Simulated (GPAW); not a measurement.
# HfGe (P-6m2) in GPAW: further runs

One crystal, HfGe, is run at these levels: LDA, LDA+U; tasks: single point.

Program: GPAW 26.7.0. These are calculated values, not measurements. Logs are shortened: lines on timing, memory, paths and dates and some standing lists are left out, and cuts for length are marked. The log counts tension as positive stress, the text compression.

## 1. The crystal as given

The structure is hexagonal, space group P-6m2 (No. 187). Conventional cell: a = 3.934 Å, b = 3.934 Å, c = 3.510 Å, α = 90.00°, β = 90.00°, γ = 120.00°. Hf (site symmetry -6m2) is surrounded by 3 Ge at 2.27 Å. Around Ge (site symmetry -6m2) lie 3 Hf at 2.27 Å.

The cell was built by a generator and needn't be a form met in nature.

## 2. Single point, LDA

run.py reads:

```python
from ase.dft.bandgap import bandgap
from ase.io import read, write
from ase.units import Bohr, GPa
from gpaw import GPAW, PW
from gpaw.elf import elf_from_dft_calculation

atoms = read('POSCAR')

calc = GPAW(mode=PW(600),
            xc='LDA',
            kpts={'size': (8, 8, 8), 'gamma': True},
            occupations={'name': 'fermi-dirac', 'width': 0.05},
            nbands=18,
            convergence={'density': 1e-05, 'energy': 1e-05},
            maxiter=150,
            txt='gpaw.txt')
atoms.calc = calc
energy = atoms.get_potential_energy()
forces = atoms.get_forces()
stress = atoms.get_stress()
calc.write('gs.gpw')
write('result.traj', atoms)
print(f'Energy: {energy:.6f} eV')
print('Forces (eV/A):')
print(forces.round(4))
print('Stress (GPa):', (stress / GPa).round(3))
print('Fermi level:', round(calc.get_fermi_level(), 4), 'eV')
print(f'Gap: {bandgap(calc)[0]:.4f} eV, direct: {bandgap(calc, direct=True)[0]:.4f} eV')

# fields on the real-space grid
write('density.cube', atoms, data=calc.get_pseudo_density() * Bohr**3)
write('potential.cube', atoms, data=calc.get_electrostatic_potential())
write('elf.cube', atoms, data=elf_from_dft_calculation(calc).data)
```

POSCAR reads:

```
HfGe
1.0
    3.9335093854      0.0000000000      0.0000000000
   -1.9667546927      3.4065190538      0.0000000000
    0.0000000000      0.0000000000      3.5096193900
Hf Ge
1 1
Direct
    0.0000000000      0.0000000000      0.5000000000
    0.3333333333      0.6666666667      0.5000000000
```

Potentials or basis: the program's PAW data sets (release 1.2.1) made for this functional, pw.

Command:

```
OMP_NUM_THREADS=1 python run.py
```

gpaw.txt:

```text
__  _  _
 | _ |_)|_||  |
 |__||  | ||/\| - 26.7.0

Input parameters:
  mode=PW(ecut=600.0),
  convergence={'density': 1e-05, 'energy': 1e-05},
  kpts=MonkhorstPack(size=(8, 8, 8), gamma=True),
  maxiter=150,
  nbands=18,
  occupations=Occupations(name='fermi-dirac', width=0.05),
  xc=XC(name='LDA')

Diagonalizing LCAO Hamiltonian
Converting LCAO to pw mode

         Ge
       Hf

Atoms  # Å, Bohr magnetons
|   | symbol |         x |        y |        z |    initial magnetic moments |
|---|--------|-----------|----------|----------|-----------------------------|
| 0 |     Hf |  0.000000 | 0.000000 | 1.754810 | ( 0.0000,  0.0000,  0.0000) |
| 1 |     Ge | -0.000000 | 2.271013 | 1.754810 | ( 0.0000,  0.0000,  0.0000) |

Unit cell  # Å
| periodic |         x |        y |        z |  lengths |     angles |
|----------|-----------|----------|----------|----------|------------|
|      yes |  3.933509 | 0.000000 | 0.000000 | 3.933509 |  90.000000 |
|      yes | -1.966755 | 3.406519 | 0.000000 | 3.933509 |  90.000000 |
|      yes |  0.000000 | 0.000000 | 3.509619 | 3.509619 | 120.000000 |

Number of symmetries: 12
Symmetry operations  # r_c * U_cc + t_c -> r_c
|    | kind |            matrix            |
|----|------|------------------------------|
|  0 |  σ   |  1, 1, 0,  0,-1, 0,  0, 0, 1 |
|  1 |  C2  |  1, 1, 0,  0,-1, 0,  0, 0,-1 |
|  2 |  E   |  1, 0, 0,  0, 1, 0,  0, 0, 1 |
|  3 |  σ   |  1, 0, 0,  0, 1, 0,  0, 0,-1 |
|  4 |  C3  |  0, 1, 0, -1,-1, 0,  0, 0, 1 |
|  5 |  S3  |  0, 1, 0, -1,-1, 0,  0, 0,-1 |
|  6 |  σ   |  0,-1, 0, -1, 0, 0,  0, 0, 1 |
|  7 |  C2  |  0,-1, 0, -1, 0, 0,  0, 0,-1 |
|  8 |  σ   | -1, 0, 0,  1, 1, 0,  0, 0, 1 |
|  9 |  C2  | -1, 0, 0,  1, 1, 0,  0, 0,-1 |
| 10 |  C3  | -1,-1, 0,  1, 0, 0,  0, 0, 1 |
| 11 |  S3  | -1,-1, 0,  1, 0, 0,  0, 0,-1 |

BZ-sampling:
  Number of BZ points: 512
  Number of IBZ points: 50

  Monkhorst-Pack size: [8, 8, 8]
  Monkhorst-Pack shift: [0.0625, 0.0625, 0.0625]

K-points  # in reciprocal-cell coordinates
|     |                                coordinates |     weight |
|-----|--------------------------------------------|------------|
|   0 | (  0.00000000,   0.00000000,   0.00000000) | 0.00195312 |
|   1 | (  0.00000000,   0.00000000,   0.12500000) | 0.00390625 |
|   2 | (  0.00000000,   0.00000000,   0.25000000) | 0.00390625 |
|   3 | (  0.00000000,   0.00000000,   0.37500000) | 0.00390625 |
|   4 | (  0.00000000,   0.00000000,   0.50000000) | 0.00195312 |
|   5 | (  0.12500000,   0.00000000,   0.00000000) | 0.01171875 |
|   6 | (  0.12500000,   0.00000000,   0.12500000) | 0.02343750 |
|   7 | (  0.12500000,   0.00000000,   0.25000000) | 0.02343750 |
|   8 | (  0.12500000,   0.00000000,   0.37500000) | 0.02343750 |
|   9 | (  0.12500000,   0.00000000,   0.50000000) | 0.01171875 |
| ... |                                            |            |
|  49 | (  0.50000000,   0.50000000,   0.50000000) | 0.00585938 |

Plane wave coefficients: 1594
Cutoff: 600.0 eV

Spin-components: 1 (collinear spins)
Bands:           18
Projectors:      11
Spin-degeneracy: 2
Datatype:        complex128

Parallelization:
  kpt:    1
  domain: 1
  band:   1

Density:
  Valence electrons: 16.0
  Components: 1
  Grid points: [24 24 20]
  Charge: 0.0  # |e|

Potential:
  Grid points: [24 24 20]

species:
  Hf:
    name:    Hafnium
    Z:       72.0
    valence: 12
    core:    60
    charge:  0.0  # [|e|]
    compensation charges:
      type: gauss
      rc: 0.41  # [Å]
      lmax: 2
    cutoffs:
      filter: 2.36  # [Å]
      core: 4.02  # [Å]
    projectors
    | kind |    occ | energy [eV] | rcut [Å] |
    |------|--------|-------------|----------|
    |   5s |  2.000 |     -66.988 |    1.397 |
    |   6s |  2.000 |      -5.250 |    1.397 |
    |   5p |  6.000 |     -35.740 |    1.307 |
    |   6p |  0.000 |      -1.470 |    1.307 |
    |   5d |  2.000 |      -2.880 |    1.334 |
    |    d |        |      24.331 |    1.334 |

    Using partial waves for Hf as LCAO basis

  Ge:
    name:    Germanium
    Z:       32.0
    valence: 4
    core:    28
    charge:  0.0  # [|e|]
    compensation charges:
      type: gauss
      rc: 0.32  # [Å]
      lmax: 2
    cutoffs:
      filter: 1.77  # [Å]
      core: 3.42  # [Å]
    projectors
    | kind |    occ | energy [eV] | rcut [Å] |
    |------|--------|-------------|----------|
    |   4s |  2.000 |     -11.940 |    1.005 |
    |   4p |  2.000 |      -4.047 |    1.005 |
    |    s |        |      15.272 |    1.005 |
    |    p |        |      23.164 |    1.005 |
    |    d |        |       0.000 |    1.005 |

    Using partial waves for Ge as LCAO basis

Reference energy: -466659.146203  # eV

eigensolver:
  PPCG
  Converge bands: occupied
  niter=2

density mixing:
  MSR1-Mixer
  Pratt-step length: 0.05
  Maximum mixing coefficient: 0.75
  Old densities: 10
  SVD Regularization: 0.005
  Good broyden scale: 1.0
  Trust region scale: 1.0
  Backstep threshold: 4.0
  History deletion threshold: 6.0
  Fourier metric: weight=20.0, sigma=0.015

occupation numbers:
  Fermi-Dirac:
    width: 0.0500  # eV

poisson solver:
  ecut: 4800.0  # eV

xc functional:
  name: None

convergence criteria:
- Maximum integral of absolute [dens]ity change: 1e-05 electrons / valence electron
- Maximum [total energy] change in last 3 cyles: 1e-05 eV / valence electron
- Maximum integral of absolute [eigenst]ate change: 4e-08 eV^2 / valence electron
maximum number of iterations: 150

SCF iterations
|iter     | |      energy | eigst |  dens |
|---------|-|-------------|-------|-------|
|iter:   1| |  -10.481726 | -0.08 |       |
|iter:   2| |  -10.327305 | -2.22 | -0.96 |
|iter:   3| |   -9.799120 | -1.36 | -1.01 |
|iter:   4| |   -9.797837 | -3.16 | -1.77 |
|iter:   5| |   -9.798921 | -3.84 | -2.09 |
|iter:   6| |   -9.799006 | -5.21 | -2.81 |
|iter:   7| |   -9.799008c| -6.15 | -3.34 |
|iter:   8| |   -9.799009c| -7.79c| -4.28 |
|iter:   9| |   -9.799009c| -8.34c| -4.76 |
|iter:  10| |   -9.799009c| -8.92c| -5.80c|

Converged in 10 steps
Energy contributions relative to reference atoms: (reference = -466659.146203)

Energy contributions:
  Kinetic:          70.887170
  Coulomb:         -60.202881
  Zero:             -0.490367
  External:          0.000000
  Xc:              -19.984907
  Entropy:          -0.016048
  Spinorbit:         0.000000
  ----------------------------
  Free energy:      -9.807033
  Extrapolated:     -9.799009

dipole moment: (-8.404259, -11.607543, 0.000096)  # |e|*Ang

Fermi level: 6.521
Eigenvalues  # (at kpt = [0.000, 0.000, 0.000])
| band index |      eig [eV] | occ [0-2] |
|------------|---------------|-----------|
|          0 |       -55.086 |     2.000 |
|          1 |       -24.112 |     2.000 |
|          2 |       -24.112 |     2.000 |
|          3 |       -24.014 |     2.000 |
|          4 |        -3.581 |     2.000 |
|          5 |         3.998 |     2.000 |
[... 8 lines left out ...]
|         14 |        16.220 |     0.000 |
|         15 |        19.050 |     0.000 |
|        ... |               |           |
|         17 |        21.831 |     0.000 |

No gap
No difference between direct/indirect transitions

Forces  # eV/Ang
|       x |       y |       z |
|---------|---------|---------|
| 0.00000 | 0.00000 | 0.00000 |  # Hf   0
| 0.00000 | 0.00000 | 0.00000 |  # Ge   1

Stress tensor  # eV/Ang^3
|         x |         y |        z |
|-----------|-----------|----------|
| -0.328465 |  0.000000 | 0.000000 |
|  0.000000 | -0.328465 | 0.000000 |
|  0.000000 |  0.000000 | 0.073998 |

# Writing to gs.gpw (mode='')
```

It took 25 s on 1 thread of Arm Neoverse V1, shared host; peak memory 0.17 GiB.

What came out:

```yaml
Free_energy: -9.8070 eV
Pressure: 31.1 GPa
Band_gap_on_the_k_mesh: none (metal or under the smearing width)
```

Caveat: the pressure on the cell as given is tens of GPa. Spin-orbit coupling is left out, which matters for the levels of Hf.

## 3. Single point, LDA+U

Edit run.py of step 2 so:

```diff
@@ -2,5 +2,4 @@
 from ase.io import read, write
-from ase.units import Bohr, GPa
+from ase.units import GPa
 from gpaw import GPAW, PW
-from gpaw.elf import elf_from_dft_calculation
 
@@ -12,2 +11,3 @@
             occupations={'name': 'fermi-dirac', 'width': 0.05},
+            setups={'Hf': ':d,1.0'},
             nbands=18,
@@ -28,6 +28 @@
 print(f'Gap: {bandgap(calc)[0]:.4f} eV, direct: {bandgap(calc, direct=True)[0]:.4f} eV')
-
-# fields on the real-space grid
-write('density.cube', atoms, data=calc.get_pseudo_density() * Bohr**3)
-write('potential.cube', atoms, data=calc.get_electrostatic_potential())
-write('elf.cube', atoms, data=elf_from_dft_calculation(calc).data)
```

POSCAR is that of step 2.

Potentials or basis: the program's PAW data sets (release 1.2.1) made for this functional, pw.

Command:

```
OMP_NUM_THREADS=1 python run.py
```

It took 25 s on 1 thread of Arm Neoverse V1, shared host; peak memory 0.17 GiB.

The run converged. Its results:

```yaml
Free_energy: -8.8726 eV
Pressure: 32.7 GPa
Band_gap_on_the_k_mesh: none (metal or under the smearing width)
```

Stress tensor (GPa, compression positive):
```
 54.87   0.00   0.00
  0.00  54.87   0.00
  0.00   0.00 -11.67
```

Levels at points of the mesh, in eV from the Fermi level:
```csv
k point,band 6,band 7,band 8,band 9,band 10,band 11
"(0.00, 0.00, 0.00)",-2.58,-2.58,-1.38,2.47,3.28,3.28
"(0.00, 0.00, 0.50)",-3.25,-2.18,-2.18,1.54,1.54,4.88
"(0.50, 0.50, 0.00)",-3.83,-0.88,-0.09,0.26,1.46,2.96
"(0.50, 0.50, 0.50)",-3.32,-2.44,0.47,0.87,1.23,1.95
```

Caveat: the pressure on the cell as given is tens of GPa; U without spin polarisation on a metal has little footing; the U is typed as a test and isn't derived for this compound. Spin-orbit coupling is left out, which matters for the levels of Hf.

## 4. Single point, LDA+U

Edit run.py of step 3 so:

```diff
@@ -11,3 +11,3 @@
             occupations={'name': 'fermi-dirac', 'width': 0.05},
-            setups={'Hf': ':d,1.0'},
+            setups={'Hf': ':d,2.0'},
             nbands=18,
```

POSCAR is that of step 3.

Potentials or basis: the program's PAW data sets (release 1.2.1) made for this functional, pw.

Command:

```
OMP_NUM_THREADS=1 python run.py
```

gpaw.txt:

```text
__  _  _
 | _ |_)|_||  |
 |__||  | ||/\| - 26.7.0

Input parameters:
  mode=PW(ecut=600.0),
  convergence={'density': 1e-05, 'energy': 1e-05},
  kpts=MonkhorstPack(size=(8, 8, 8), gamma=True),
  maxiter=150,
  nbands=18,
  occupations=Occupations(name='fermi-dirac', width=0.05),
  setups={'Hf': ':d,2.0'},
  xc=XC(name='LDA')

Diagonalizing LCAO Hamiltonian
Converting LCAO to pw mode

         Ge
       Hf

Atoms  # Å, Bohr magnetons
|   | symbol |         x |        y |        z |    initial magnetic moments |
|---|--------|-----------|----------|----------|-----------------------------|
| 0 |     Hf |  0.000000 | 0.000000 | 1.754810 | ( 0.0000,  0.0000,  0.0000) |
| 1 |     Ge | -0.000000 | 2.271013 | 1.754810 | ( 0.0000,  0.0000,  0.0000) |

Unit cell  # Å
| periodic |         x |        y |        z |  lengths |     angles |
|----------|-----------|----------|----------|----------|------------|
|      yes |  3.933509 | 0.000000 | 0.000000 | 3.933509 |  90.000000 |
|      yes | -1.966755 | 3.406519 | 0.000000 | 3.933509 |  90.000000 |
|      yes |  0.000000 | 0.000000 | 3.509619 | 3.509619 | 120.000000 |

Number of symmetries: 12
Symmetry operations  # r_c * U_cc + t_c -> r_c
|    | kind |            matrix            |
|----|------|------------------------------|
|  0 |  σ   |  1, 1, 0,  0,-1, 0,  0, 0, 1 |
|  1 |  C2  |  1, 1, 0,  0,-1, 0,  0, 0,-1 |
|  2 |  E   |  1, 0, 0,  0, 1, 0,  0, 0, 1 |
|  3 |  σ   |  1, 0, 0,  0, 1, 0,  0, 0,-1 |
|  4 |  C3  |  0, 1, 0, -1,-1, 0,  0, 0, 1 |
|  5 |  S3  |  0, 1, 0, -1,-1, 0,  0, 0,-1 |
|  6 |  σ   |  0,-1, 0, -1, 0, 0,  0, 0, 1 |
|  7 |  C2  |  0,-1, 0, -1, 0, 0,  0, 0,-1 |
|  8 |  σ   | -1, 0, 0,  1, 1, 0,  0, 0, 1 |
|  9 |  C2  | -1, 0, 0,  1, 1, 0,  0, 0,-1 |
| 10 |  C3  | -1,-1, 0,  1, 0, 0,  0, 0, 1 |
[... 135 lines left out ...]

SCF iterations
|iter     | |      energy | eigst |  dens |
|---------|-|-------------|-------|-------|
|iter:   1| |   -8.660658 | -0.06 |       |
|iter:   2| |   -8.474088 | -2.15 | -0.93 |
|iter:   3| |   -7.922362 | -1.09 | -0.98 |
|iter:   4| |   -7.946589 | -3.09 | -1.69 |
|iter:   5| |   -7.959714 | -3.60 | -2.00 |
|iter:   6| |   -7.960226 | -4.99 | -2.77 |
|iter:   7| |   -7.960240 | -6.65 | -3.33 |
|iter:   8| |   -7.960248c| -7.37 | -3.81 |
|iter:   9| |   -7.960248c| -7.45c| -4.57 |
|iter:  10| |   -7.960248c| -8.19c| -5.26c|

Converged in 10 steps
Energy contributions relative to reference atoms: (reference = -466659.146203)

Energy contributions:
  Kinetic:          72.621544
  Coulomb:         -62.084187
  Zero:             -0.462967
  External:          0.000000
  Xc:              -18.028130
  Entropy:          -0.013017
  Spinorbit:         0.000000
  ----------------------------
  Free energy:      -7.966757
  Extrapolated:     -7.960248

dipole moment: (-8.393413, -11.635198, 0.000096)  # |e|*Ang

Fermi level: 6.763
Eigenvalues  # (at kpt = [0.000, 0.000, 0.000])
| band index |      eig [eV] | occ [0-2] |
|------------|---------------|-----------|
|          0 |       -55.392 |     2.000 |
|          1 |       -24.365 |     2.000 |
|          2 |       -24.365 |     2.000 |
|          3 |       -24.339 |     2.000 |
|          4 |        -3.516 |     2.000 |
|          5 |         4.109 |     2.000 |
[... 8 lines left out ...]
|         14 |        16.254 |     0.000 |
|         15 |        19.132 |     0.000 |
|        ... |               |           |
|         17 |        21.970 |     0.000 |

No gap
No difference between direct/indirect transitions

Forces  # eV/Ang
|       x |        y |       z |
|---------|----------|---------|
| 0.00000 | -0.00000 | 0.00000 |  # Hf   0
| 0.00000 |  0.00000 | 0.00000 |  # Ge   1

Stress tensor  # eV/Ang^3
|         x |         y |        z |
|-----------|-----------|----------|
| -0.357478 |  0.000000 | 0.000000 |
|  0.000000 | -0.357478 | 0.000000 |
|  0.000000 |  0.000000 | 0.071801 |

# Writing to gs.gpw (mode='')
```

It took 24 s on 1 thread of Arm Neoverse V1, shared host; peak memory 0.17 GiB.

Results:

```yaml
Free_energy: -7.9668 eV
Pressure: 34.3 GPa
Band_gap_on_the_k_mesh: none (metal or under the smearing width)
```

Caveat: the pressure on the cell as given is tens of GPa; U without spin polarisation on a metal has little footing; the U is typed as a test and isn't derived for this compound. Spin-orbit coupling is left out, which matters for the levels of Hf.

## 5. The runs side by side

| level | U | gap on the mesh (eV) | pressure (GPa) |
| --- | --- | --- | --- |
| LDA | - | none | 31.1 |
| LDA+U | Hf d U = 1 eV | none | 32.7 |
| LDA+U | Hf d U = 2 eV | none | 34.3 |

Alike in all rows: task single point; potentials or basis the program's PAW data sets (release 1.2.1) made for this functional, pw; no spin polarisation; cell as given; k mesh 8 × 8 × 8; cutoff (eV) 600; smearing fermi-dirac 0.05 eV.

Every run on the cell as given and a fine mesh finds a metal. The pressure there spans 31.1 GPa (LDA) to 34.3 GPa (LDA+U); a positive pressure means that this level wants a larger cell, a negative one a smaller.

Caveats: the pressure on the cell as given is tens of GPa; U without spin polarisation on a metal has little footing (some runs); the U is typed as a test and isn't derived for this compound (some runs).

Total energies depend on the potentials used, so only differences within one code and one set of settings carry meaning.
